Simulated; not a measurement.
# RbO: the cost of one run

Program: an electronic-structure code. Level of theory: DFT PBE, scalar-relativistic, plane waves, PAW. These are calculated values, not measurements.

### Step 1. Starting point

The structure is hexagonal, space group P6_3/mmc (No. 194). Conventional cell: a = 4.291 Å, b = 4.291 Å, c = 5.686 Å, α = 90.00°, β = 90.00°, γ = 120.00°. Rb (site symmetry -6m2) has 6 O at 2.86 Å as nearest neighbours. O (site symmetry -3m) is surrounded by 2 O at 2.84 Å and 6 Rb at 2.86 Å.

As a file:

```
Rb O
1.0
     4.29149    0.00000    0.00000
    -2.14575    3.71654    0.00000
     0.00000    0.00000    5.68597
Rb O
2 2
Direct
  0.33333 0.66667 0.25000
  0.66667 0.33333 0.75000
  0.00000 0.00000 0.00000
  0.00000 0.00000 0.50000
```

A structure generator made this guess: species swapped into a database cell of SbPt (P6_3/mmc, No. 194), with Rb on the Sb sites and O on the Pt sites. The dimensions are guesses.

### Step 2. A first look at the guess

File input.yaml:

```yaml
crystal:
  lattice:
    - [4.29149016, 0.0, 0.0]
    - [-2.14574508, 3.7165395, 0.0]
    - [0.0, 0.0, 5.68596788]
  atoms:
    - { symbol: Rb, position: [0.33333333, 0.66666667, 0.25] }
    - { symbol: Rb, position: [0.66666667, 0.33333333, 0.75] }
    - { symbol: O, position: [0.0, 0.0, 0.0] }
    - { symbol: O, position: [0.0, 0.0, 0.5] }
basis:
  ecutwfc: 420
kpoints:
  mp_grid: { grid: [6, 6, 4] }
hamiltonian:
  xc: pbe
scf:
  occupations: { method: gaussian, width: 0.1 }
  lower_state_search: "off"
output:
  forces: true
  stress: true
  eigenvalues: true
```

Started as:

```sh
$ dft run input.yaml --threads 1 --pin off --max-ram 2048MiB --backend cpu --events-out ev --progress --plain --runs-dir out
```

**Question.** How long does this run take on 1 thread of Arm Neoverse V2, shared host, and how much memory does it need?

About 1.7 s, with a peak of 0.32 GiB.
